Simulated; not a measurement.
# Si: one candidate structure

Where does Si go from the start given, N type (Pnma, No. 62)?

Method: DFT PBE, scalar-relativistic, plane waves, PAW.

6 further runs of the same task are left out: 6 set aside as unsound or not needed.

**1. The structure to begin with**

The structure is orthorhombic, space group Pnma (No. 62). The conventional cell has a = 4.232 Å, b = 7.017 Å, c = 3.156 Å, α = 90.00°, β = 90.00°, γ = 90.00°. Si (site symmetry m) is surrounded by 2 Si at 2.24 Å.

As a file:

```cif
data_structure
_symmetry_space_group_name_H-M 'P 1'
_symmetry_Int_Tables_number 1
_cell_length_a 4.2324
_cell_length_b 7.0166
_cell_length_c 3.1558
_cell_angle_alpha 90.000
_cell_angle_beta 90.000
_cell_angle_gamma 90.000
_cell_volume 93.72
loop_
_atom_site_label
_atom_site_type_symbol
_atom_site_fract_x
_atom_site_fract_y
_atom_site_fract_z
_atom_site_occupancy
Si1 Si 0.02050 0.25000 0.63480 1
Si2 Si 0.97950 0.75000 0.36520 1
Si3 Si 0.47950 0.75000 0.13480 1
Si4 Si 0.52050 0.25000 0.86520 1
```

**2. A first look at the start**

input.yaml

```yaml
crystal:
  lattice:
    - [4.2323936673, 0.0, 0.0]
    - [0.0, 7.0165582949, 0.0]
    - [0.0, 0.0, 3.1558024797]
  atoms:
    - { symbol: Si, position: [0.0205, 0.25, 0.6348] }
    - { symbol: Si, position: [0.9795, 0.75, 0.3652] }
    - { symbol: Si, position: [0.4795, 0.75, 0.1348] }
    - { symbol: Si, position: [0.5205, 0.25, 0.8652] }
basis:
  ecutwfc: 420
kpoints:
  mp_grid: { grid: [4, 4, 6] }
hamiltonian:
  xc: pbe
scf:
  occupations: { method: gaussian, width: 0.1 }
  lower_state_search: "off"
output:
  forces: true
  stress: true
  eigenvalues: true
```

The program printed, cut to the lines that bear on the results:

```text
Warning: RAYON_NUM_THREADS=1 ignored (pool sized by the plan → 1); use --threads N
[...]
Pseudopotentials: kind: paw
Pseudopotential: Si, paw, valence charge 4, recommended cutoff 420 eV (normal), Si.paw
Functional definition: PBE
[...]
Crystal: 4 atoms, lattice volume = 93.717 Å³
Basis set: ecut = 420 eV, 1819 PW (Γ), exchange–correlation on 60×96×48 points (8 copies of the dense FFT grid, shifted against one another)
Bands: 12, of which v1, the nominal top of the filled ones, is band 8 counted from 1 (7 counted from 0)
Symmetry: 8 space group operations
Space group: Pnma (ITA 62), of the structure as read, at distance tolerance 4.5e-5 Å
k-points: 36 of 96
[...]
SCF iter   1: F=—  HF=-2538.330940 eV  |F-HF|=—  |Δ(HF+E_count)|=         —  Δρ=3.08e-3  dr2=8.68e-3  ethr=1.77e-3  ⟨swp⟩=5.9  Hψ=3019  notcnv=0
[...]
SCF iter   6: F=-2538.330918 eV  HF=-2538.330918 eV  |F-HF|=2.06e-9  |Δ(HF+E_count)|=   7.19e-8  Δρ=1.67e-6  dr2=2.06e-9  ethr=4.28e-10  ⟨swp⟩=3.0  Hψ=1825  notcnv=0
[...]
SCF converged after 6 iterations
Free energy (F): -2538.330918 eV
[...]
E sigma→0 (E₀):  -2538.322882 eV
Entropy (-TS):   -0.016073 eV (-4.018 meV/atom)
Fermi energy:    4.893544 eV
[...]
--- Forces (eV/Å), atoms counted from 1 ---
  atom   1  Si    -0.01625219     0.00000000    -1.27321391
  atom   2  Si     0.01625219     0.00000000     1.27321391
  atom   3  Si     0.01625219     0.00000000    -1.27321391
  atom   4  Si    -0.01625219     0.00000000     1.27321391
[...]
--- Stress (GPa, compression-positive) ---
        4.692128       0.000000       0.000000
        0.000000      -6.785395       0.000000
        0.000000       0.000000      -5.338012
  P = ⅓ Tr σ = -2.4771 GPa (-24.771 kbar)
--- Band table (eV; the first three rows and the last of 36) ---
  k-point 0: bands = ["-6.5737", "-5.6631", "0.3461", "0.4887", "1.0315", "1.9735", "3.1516", "4.8236", "7.2470", "7.5199", "8.0121", "8.0666"]
[...]
```

Run time: 2.2 s. Hardware: 1 thread of an Arm CPU, shared host; peak memory 0.32 GiB.

Read-out: pressure -2.5 GPa, largest force 1.27 eV/Å, gap on this mesh none (metal). With stress or forces this large, a rough relaxation on a coarse mesh goes ahead of the careful one.

**3. A loose first relaxation**

Changes to input.yaml since step 2:

```diff
@@ -23 +23,6 @@
   eigenvalues: true
+relax:
+  adjacent_minimum: "off"
+  f_tol: 0.04
+  max_steps: 70
+  cell: { stress_tol: 0.4 }
```

The program printed:

```text
Warning: RAYON_NUM_THREADS=1 ignored (pool sized by the plan → 1); use --threads N
Engine: dft, aarch64-unknown-linux-gnu
Pseudopotentials: kind: paw
Pseudopotential: Si, paw, valence charge 4, recommended cutoff 420 eV (normal), Si.paw
Functional definition: PBE
  parameter kappa = 0.804
  parameter beta = 0.06672455060314922
  exchange = pbe_x(kappa = kappa, mu = beta*pi^2/3)
  correlation = pbe_c(beta = beta)
Crystal: 4 atoms, lattice volume = 93.717 Å³
Basis set: ecut = 420 eV, 1819 PW (Γ), exchange–correlation on 60×96×48 points (8 copies of the dense FFT grid, shifted against one another)
Bands: 12, of which v1, the nominal top of the filled ones, is band 8 counted from 1 (7 counted from 0)
Symmetry: 8 space group operations
Space group: Pnma (ITA 62), of the structure as read, at distance tolerance 4.5e-5 Å
k-points: 36 of 96
Non-local potential: Si, projectors of the file, l = 0: 2, l = 1: 2, l = 2: 2
PAW form: soft (Blöchl's): semilocal exchange-correlation on the pseudo side does not see the compensation charge
PAW one-centre angular grid: Si, 110 points (default); XC on 64 Gauss nodes
Initial density: superposition of atomic densities (neutral atoms: chi_scale 0, normalization atom), corrected by the library's trained network
Initial wavefunctions: pseudopotential atomic-orbital guess
Functional: x = pbe(κ = 0.804, μ = 0.2195149727645171), c = pbe(β = 0.06672455060314922)
SCF iter   1: F=—  HF=-2538.330940 eV  |F-HF|=—  |Δ(HF+E_count)|=         —  Δρ=3.08e-3  dr2=8.68e-3  ethr=1.77e-3  ⟨swp⟩=5.9  Hψ=3019  notcnv=0
preconditioner: auto → Kerker (q_TF=auto, 2.032 Å⁻¹)  [metal: Δε(μ)=0.061 eV  Ē_g=6.522 eV  σ=0.100 eV  W_gap=0.32  n_scr=12 (ndim 8)  ℏωp=15.3 eV  f_vac=0.000  D(μ)=3.13/eV (n_scr^D=20)]
SCF iter   2: F=—  HF=-2538.330950 eV  |F-HF|=—  |Δ(HF+E_count)|=   9.87e-6  Δρ=1.82e-3  dr2=3.15e-3  ethr=5.42e-5  ⟨swp⟩=1.2  Hψ=739  notcnv=0
SCF iter   3: F=—  HF=-2538.330831 eV  |F-HF|=—  |Δ(HF+E_count)|=   1.19e-4  Δρ=1.50e-4  dr2=2.99e-5  ethr=1.97e-5  ⟨swp⟩=2.1  Hψ=725  notcnv=0
SCF iter   4: F=—  HF=-2538.330915 eV  |F-HF|=—  |Δ(HF+E_count)|=   8.45e-5  Δρ=6.29e-5  dr2=5.26e-6  ethr=1.87e-7  ⟨swp⟩=2.0  Hψ=712  notcnv=0
iter 5 did not close the SCF: its close was put off for the readings that it lacked (scf_convergence_deferred on its scf_iter line)
SCF iter   5: F=-2538.330918 eV  HF=-2538.330918 eV  |F-HF|=6.20e-8  |Δ(HF+E_count)|=   2.65e-6  Δρ=9.10e-6  dr2=6.84e-8  ethr=3.29e-8  ⟨swp⟩=2.9  Hψ=742  notcnv=0
SCF iter   6: F=-2538.330918 eV  HF=-2538.330918 eV  |F-HF|=2.06e-9  |Δ(HF+E_count)|=   7.19e-8  Δρ=1.67e-6  dr2=2.06e-9  ethr=4.28e-10  ⟨swp⟩=3.0  Hψ=1825  notcnv=0
SCF 1 converged in 6 iterations: F = -2538.330918 eV  dr2 = 2.06e-9
relax step   1: F+E_penalty+E_count = -2538.33091791 eV  Δ(F+E_penalty+E_count) = +0.000e0 eV  max|allowed force component| = 1.273e0 eV/Å  Δτ_max = 0.0000 Å  P = -2.477 GPa  Ω = 93.717 Å³  (6 SCF iters, dr2 threshold 1.00e-7 eV, accepted)
Crystal: 4 atoms, lattice volume = 83.671 Å³
Basis set: ecut = 420 eV, 1617 PW (Γ), exchange–correlation on 60×96×48 points (8 copies of the dense FFT grid, shifted against one another)
Initial density: handed on by an earlier stage of this run
Initial wavefunctions: those handed on with the density
iter 1 solved again at ethr=6.09e-5 eV; its pass at ethr=3.10e-3 eV (dr2=9.75e-3 eV) is discarded
SCF iter   1: F=—  HF=-2539.276067 eV  |F-HF|=—  |Δ(HF+E_count)|=         —  Δρ=3.77e-3  dr2=9.82e-3  ethr=6.09e-5  ⟨swp⟩=1.6  Hψ=3548  notcnv=0
preconditioner: auto → Kerker (q_TF=auto, 2.071 Å⁻¹)  [metal: Δε(μ)=0.120 eV  Ē_g=6.850 eV  σ=0.100 eV  W_gap=0.49  n_scr=10 (ndim 8)  ℏωp=16.2 eV  f_vac=0.000  D(μ)=1.11/eV (n_scr^D=4)]
SCF iter   2: F=—  HF=-2539.275861 eV  |F-HF|=—  |Δ(HF+E_count)|=   2.06e-4  Δρ=2.31e-3  dr2=3.77e-3  ethr=6.09e-5  ⟨swp⟩=1.0  Hψ=432  notcnv=0
preconditioner: auto → none  [insulator: Δε(μ)=0.123 eV  Ē_g=6.849 eV  σ=0.100 eV  W_gap=0.50  n_scr=10 (ndim 8)  ℏωp=16.2 eV  f_vac=0.000  D(μ)=1.11/eV (n_scr^D=4)  ε∞_Penn≈6.6]
SCF iter   3: F=—  HF=-2539.275810 eV  |F-HF|=—  |Δ(HF+E_count)|=   5.11e-5  Δρ=9.69e-5  dr2=3.52e-6  ethr=2.36e-5  ⟨swp⟩=2.1  Hψ=706  notcnv=0
SCF iter   4: F=—  HF=-2539.275897 eV  |F-HF|=—  |Δ(HF+E_count)|=   8.64e-5  Δρ=8.40e-6  dr2=6.32e-8  ethr=2.20e-8  ⟨swp⟩=2.0  Hψ=723  notcnv=0
iter 5 did not close the SCF: its close was put off for the readings that it lacked (scf_convergence_deferred on its scf_iter line)
SCF iter   5: F=-2539.275897 eV  HF=-2539.275897 eV  |F-HF|=8.75e-10  |Δ(HF+E_count)|=   1.43e-8  Δρ=1.47e-6  dr2=2.26e-9  ethr=3.95e-10  ⟨swp⟩=2.3  Hψ=731  notcnv=0
SCF iter   6: F=-2539.275897 eV  HF=-2539.275897 eV  |F-HF|=7.28e-12  |Δ(HF+E_count)|=  4.87e-10  Δρ=2.05e-7  dr2=2.53e-11  ethr=1.41e-11  ⟨swp⟩=1.1  Hψ=1334  notcnv=0
SCF 2 converged in 6 iterations: F = -2539.275897 eV  dr2 = 2.53e-11
relax step   2: F+E_penalty+E_count = -2539.27589652 eV  Δ(F+E_penalty+E_count) = -9.450e-1 eV  max|allowed force component| = 1.240e0 eV/Å  Δτ_max = 0.1141 Å  P = -3.576 GPa  Ω = 83.671 Å³  energy of the carried Pulay correction = +1.162e-3 eV  (6 SCF iters, dr2 threshold 4.00e-7 eV, accepted)
Crystal: 4 atoms, lattice volume = 77.814 Å³
Basis set: ecut = 420 eV, 1525 PW (Γ), exchange–correlation on 60×96×48 points (8 copies of the dense FFT grid, shifted against one another)
iter 1 solved again at ethr=3.69e-5 eV; its pass at ethr=3.10e-3 eV (dr2=5.90e-3 eV) is discarded
SCF iter   1: F=—  HF=-2539.938263 eV  |F-HF|=—  |Δ(HF+E_count)|=         —  Δρ=3.12e-3  dr2=5.66e-3  ethr=3.69e-5  ⟨swp⟩=1.6  Hψ=3550  notcnv=0
preconditioner: auto → Kerker (q_TF=auto, 2.096 Å⁻¹)  [metal: Δε(μ)=0.072 eV  Ē_g=7.053 eV  σ=0.100 eV  W_gap=0.39  n_scr=10 (ndim 8)  ℏωp=16.8 eV  f_vac=0.000  D(μ)=1.31/eV (n_scr^D=4)]
SCF iter   2: F=—  HF=-2539.938455 eV  |F-HF|=—  |Δ(HF+E_count)|=   1.91e-4  Δρ=1.90e-3  dr2=2.15e-3  ethr=3.54e-5  ⟨swp⟩=1.0  Hψ=432  notcnv=0
SCF iter   3: F=—  HF=-2539.938634 eV  |F-HF|=—  |Δ(HF+E_count)|=   1.79e-4  Δρ=1.16e-4  dr2=6.73e-6  ethr=1.34e-5  ⟨swp⟩=2.0  Hψ=716  notcnv=0
SCF iter   4: F=—  HF=-2539.938660 eV  |F-HF|=—  |Δ(HF+E_count)|=   2.59e-5  Δρ=2.02e-5  dr2=2.63e-7  ethr=2.50e-9  ⟨swp⟩=7.0  Hψ=2415  notcnv=0
SCF iter   5: F=-2539.938660 eV  HF=-2539.938660 eV  |F-HF|=2.97e-9  |Δ(HF+E_count)|=   1.20e-7  Δρ=3.56e-6  dr2=1.06e-8  ethr=1.65e-9  ⟨swp⟩=2.1  Hψ=1579  notcnv=0
SCF 3 converged in 5 iterations: F = -2539.938660 eV  dr2 = 1.06e-8
relax step   3: F+E_penalty+E_count = -2539.93865966 eV  Δ(F+E_penalty+E_count) = -6.628e-1 eV  max|allowed force component| = 1.021e0 eV/Å  Δτ_max = 0.0710 Å  P = -4.601 GPa  Ω = 77.814 Å³  energy of the carried Pulay correction = +1.903e-3 eV  (5 SCF iters, dr2 threshold 4.00e-7 eV, accepted)
[... from here on, the SCF cycles and remarks between the steps are left out ...]
relax step   4: F+E_penalty+E_count = -2540.62331475 eV  Δ(F+E_penalty+E_count) = -6.847e-1 eV  max|allowed force component| = 7.498e-1 eV/Å  Δτ_max = 0.0721 Å  P = -4.627 GPa  Ω = 72.205 Å³  energy of the carried Pulay correction = +2.662e-3 eV  (5 SCF iters, dr2 threshold 4.00e-7 eV, accepted)
relax step   5: F+E_penalty+E_count = -2541.21356199 eV  Δ(F+E_penalty+E_count) = -5.902e-1 eV  max|allowed force component| = 4.584e-1 eV/Å  Δτ_max = 0.0487 Å  P = -4.976 GPa  Ω = 68.805 Å³  energy of the carried Pulay correction = +3.147e-3 eV  (6 SCF iters, dr2 threshold 4.00e-7 eV, accepted)
relax step   6: F+E_penalty+E_count = -2541.61902112 eV  Δ(F+E_penalty+E_count) = -4.055e-1 eV  max|allowed force component| = 2.122e-1 eV/Å  Δτ_max = 0.0494 Å  P = -2.815 GPa  Ω = 65.030 Å³  energy of the carried Pulay correction = +3.711e-3 eV  (5 SCF iters, dr2 threshold 4.00e-7 eV, accepted)
relax step   7: F+E_penalty+E_count = -2541.76441001 eV  Δ(F+E_penalty+E_count) = -1.454e-1 eV  max|allowed force component| = 7.670e-2 eV/Å  Δτ_max = 0.0434 Å  P = +1.958 GPa  Ω = 61.592 Å³  energy of the carried Pulay correction = +4.248e-3 eV  (5 SCF iters, dr2 threshold 4.00e-7 eV, accepted)
relax step   8: F+E_penalty+E_count = -2541.77972828 eV  Δ(F+E_penalty+E_count) = -1.532e-2 eV  max|allowed force component| = 1.958e-2 eV/Å  Δτ_max = 0.0805 Å  P = -3.495 GPa  Ω = 65.530 Å³  energy of the carried Pulay correction = +3.634e-3 eV  (5 SCF iters, dr2 threshold 4.00e-7 eV, accepted)
relax step   9: F+E_penalty+E_count = -2541.74946848 eV  Δ(F+E_penalty+E_count) = +3.026e-2 eV  max|allowed force component| = 4.131e-1 eV/Å  Δτ_max = 0.0695 Å  P = +2.039 GPa  Ω = 62.892 Å³  energy of the carried Pulay correction = +4.042e-3 eV  (6 SCF iters, dr2 threshold 4.00e-7 eV, rejected (line search))
relax step  10: F+E_penalty+E_count = -2541.82228643 eV  Δ(F+E_penalty+E_count) = -4.256e-2 eV  max|allowed force component| = 3.134e-2 eV/Å  Δτ_max = 0.0767 Å  P = -0.455 GPa  Ω = 63.548 Å³  energy of the carried Pulay correction = +3.939e-3 eV  (6 SCF iters, accepted)
relax step  11: F+E_penalty+E_count = -2541.83177507 eV  Δ(F+E_penalty+E_count) = -9.489e-3 eV  max|allowed force component| = 2.249e-2 eV/Å  Δτ_max = 0.0420 Å  P = +0.752 GPa  Ω = 63.408 Å³  energy of the carried Pulay correction = +3.961e-3 eV  (6 SCF iters, dr2 threshold 4.00e-7 eV, accepted)
relax step  12: F+E_penalty+E_count = -2541.83557739 eV  Δ(F+E_penalty+E_count) = -3.802e-3 eV  max|allowed force component| = 9.000e-4 eV/Å  Δτ_max = 0.0055 Å  P = +0.034 GPa  Ω = 63.507 Å³  energy of the carried Pulay correction = +3.946e-3 eV  (5 SCF iters, dr2 threshold 4.00e-7 eV, accepted)
Basis set: ecut = 420 eV, 1239 PW (Γ), exchange–correlation on 54×72×48 points (8 copies of the dense FFT grid, shifted against one another)
Initial wavefunctions: pseudopotential atomic-orbital guess (no wavefunctions were taken with the density)
iter 1 solved again at ethr=1.55e-8 eV; its pass at ethr=3.10e-3 eV (dr2=2.47e-6 eV) is discarded
SCF iter   1: F=—  HF=-2541.835019 eV  |F-HF|=—  |Δ(HF+E_count)|=         —  Δρ=4.45e-5  dr2=1.04e-7  ethr=1.55e-8  ⟨swp⟩=3.1  Hψ=4159  notcnv=0
preconditioner: auto → Kerker (q_TF=auto, 2.168 Å⁻¹)  [metal: Δε(μ)=0.068 eV  Ē_g=7.745 eV  σ=0.100 eV  W_gap=0.37  n_scr=10 (ndim 8)  ℏωp=18.6 eV  f_vac=0.000  D(μ)=1.31/eV (n_scr^D=4)]
SCF iter   2: F=—  HF=-2541.834995 eV  |F-HF|=—  |Δ(HF+E_count)|=   2.42e-5  Δρ=2.35e-5  dr2=2.91e-8  ethr=6.47e-10  ⟨swp⟩=2.0  Hψ=713  notcnv=0
SCF iter   3: F=-2541.834995 eV  HF=-2541.834995 eV  |F-HF|=2.12e-10  |Δ(HF+E_count)|=   3.56e-7  Δρ=7.36e-7  dr2=7.36e-11  ethr=1.60e-11  ⟨swp⟩=2.7  Hψ=1723  notcnv=0
SCF 13 converged in 3 iterations: F = -2541.834995 eV  dr2 = 7.36e-11
relax step  13: F+E_penalty+E_count = -2541.83499522 eV  Δ(F+E_penalty+E_count) = +5.822e-4 eV  max|allowed force component| = 9.019e-4 eV/Å  Δτ_max = 0.0000 Å  P = +0.011 GPa  Ω = 63.507 Å³  stress off target by 2.21e-1 GPa  SCF on the basis re-selected at this cell (its energy is not comparable with the rows above)  (3 SCF iters)
basis re-selected at this cell: Δ(F+E_penalty+E_count) = +5.822e-4 eV, ΔP = -0.023 GPa vs the last step (what re-selecting the basis moved, of the pressure what is left beyond the Pulay correction that the steps carried, after the strain that the cell walked since its last selection, with what the two solves' SCF thresholds leave and, on support functions, any second-order correction that the steps lacked; it is no measure of the basis error at this ecutwfc). The dense FFT grid was sized anew with the basis: this SCF ran on 27×36×24 points, the steps before it on 30×48×24, so part of this shift can come from that change (see relax.cell in the input reference). This SCF's stress stands 2.21e-1 GPa from its target on what of the cell is left free (relax.cell.stress_tol is 4.00e-1 GPa) and its largest allowed force component is 9.02e-4 eV/Å (relax.f_tol is 4.00e-2 eV/Å): within both
SCF converged after 3 iterations
Free energy (F): -2541.834995 eV
Harris-Foulkes:  -2541.834995 eV  (|F-HF|=2.12e-10)
Internal energy: -2541.828440 eV  (E = F + TS)
E sigma→0 (E₀):  -2541.831717 eV
Entropy (-TS):   -0.006556 eV (-1.639 meV/atom)
Fermi energy:    8.975607 eV
--- Per-component energies (eV) ---
  E_band       = 59.954775
  E_kinetic    = 161.980557
  E_local      = -19.775880  (includes V_loc(G=0)·N_el)
  E_nonlocal   = 102.303111
  E_hartree    = 6.525804
  E_xc         = -222.371713
  E_vxc        = -189.167278  (∫ρ·V_xc dr)
  E_paw        = -2049.526294  (= ΣΔE_a)
  E_vpaw       = -8.437391  (= ΣTr[D̂ρ^β])
  E_aug_tail   = 0.000027  (compensation charges beyond the density's cutoff)
  E_ewald      = -520.964051
  E_smearing   = -0.006556  (= −TS)
  E_closure    = -0.000000  (closes the sum)
  Σ components = -2541.834995   (vs F -2541.834995, Δ=0.00e0)
--- Forces (eV/Å), atoms counted from 1 ---
  atom   1  Si    -0.00090186    -0.00000000     0.00045385
  atom   2  Si     0.00090186     0.00000000    -0.00045385
  atom   3  Si     0.00090186     0.00000000     0.00045385
  atom   4  Si    -0.00090186    -0.00000000    -0.00045385
  max |Σ_I F_I| component: 4.34e-19 eV/Å
--- Stress (GPa, compression-positive) ---
       -0.126274       0.000000       0.000000
        0.000000       0.220899      -0.000000
        0.000000      -0.000000      -0.062369
  P = ⅓ Tr σ = 0.0108 GPa (0.108 kbar)
--- Band table (eV; the first three rows and the last of 36) ---
  k-point 0: bands = ["-4.3335", "-0.1109", "2.3795", "4.6224", "5.2206", "7.7824", "8.4713", "9.5886", "10.9522", "11.5546", "11.5554", "12.7426"]
  k-point 1: bands = ["-3.9431", "0.2798", "2.7392", "4.4861", "4.9919", "6.8685", "8.1375", "9.1241", "9.1755", "11.3387", "13.1401", "13.8073"]
  k-point 2: bands = ["-2.7792", "1.4439", "1.7124", "3.8028", "5.9658", "6.1003", "7.4885", "7.5746", "9.2026", "10.5225", "11.5860", "12.4318"]
  k-point 35: bands = ["2.0695", "2.0695", "2.0695", "2.0695", "3.6127", "3.6127", "3.6127", "3.6127", "12.0703", "12.0703", "12.0703", "12.0703"]
--- Relaxed structure (12 steps of the walk, 11 accepted, 1 SCFs on fresh bases) ---
  F+E_penalty+E_count = -2541.83499522 eV   max|allowed force component| = 9.019e-4 eV/Å   (the final SCF, on the basis selected at the relaxed cell)
  cell:  # Å, volume = 63.5071 Å³
    - [3.8656925145376784, 0.0, 0.0]
    - [0.0, 5.155421932915008, 0.0]
    - [0.0, 0.0, 3.186622857312124]
  atoms:
    - { symbol: Si, position: [0.000233706200553561, 0.24999999999999997, 0.49994044711622215] }
    - { symbol: Si, position: [0.9997662937994465, 0.7499999999999999, 0.500059552883778] }
    - { symbol: Si, position: [0.4997662937994464, 0.7499999999999999, -5.9552883777825386e-5] }
    - { symbol: Si, position: [0.5002337062005536, 0.24999999999999997, 1.000059552883778] }
```

Run time: 30 s. Hardware: 1 thread of an Arm CPU, shared host; peak memory 0.34 GiB.

The steps of the relaxation:

| step | energy from step 1 (eV/cell) | largest force component (eV/Å) | pressure (GPa) | volume (Å³) |
| --- | --- | --- | --- | --- |
| 1 | 0.0000 | 1.2732 | -2.48 | 93.72 |
| 2 | -0.9450 | 1.2402 | -3.58 | 83.67 |
| 3 | -1.6077 | 1.0208 | -4.60 | 77.81 |
| 4 | -2.2924 | 0.7498 | -4.63 | 72.20 |
| 5 | -2.8826 | 0.4584 | -4.98 | 68.80 |
| 6 | -3.2881 | 0.2122 | -2.82 | 65.03 |
| 7 | -3.4335 | 0.0767 | 1.96 | 61.59 |
| 8 | -3.4488 | 0.0196 | -3.49 | 65.53 |
| 9 | -3.4186 | 0.4131 | 2.04 | 62.89 |
| 10 | -3.4914 | 0.0313 | -0.45 | 63.55 |
| 11 | -3.5009 | 0.0225 | 0.75 | 63.41 |
| 12 | -3.5047 | 0.0009 | 0.03 | 63.51 |
| 13 | -3.5041 | 0.0009 | 0.01 | 63.51 |

Step 1 is the start. Step 13 repeats the geometry before it on a plane-wave basis chosen anew for that cell, so its energy need not be comparable with the rows above. The walk judges its steps with a correction for the finite basis (Pulay term) that this column leaves out, so accepted steps can climb here and lower ones be refused.

|  | before | after | change |
| --- | --- | --- | --- |
| a (Å) | 4.232 | 3.866 | -8.7 % |
| b (Å) | 7.017 | 5.155 | -26.5 % |
| c (Å) | 3.156 | 3.187 | +1.0 % |
| volume (Å³/atom) | 23.43 | 15.88 | -32.2 % |
| shortest distance (Å) | 2.238 | 2.505 | +11.9 % |
| space group (0.01 Å) | Pnma | Cmmm | changed |

(Continued in part 2 of 2.)
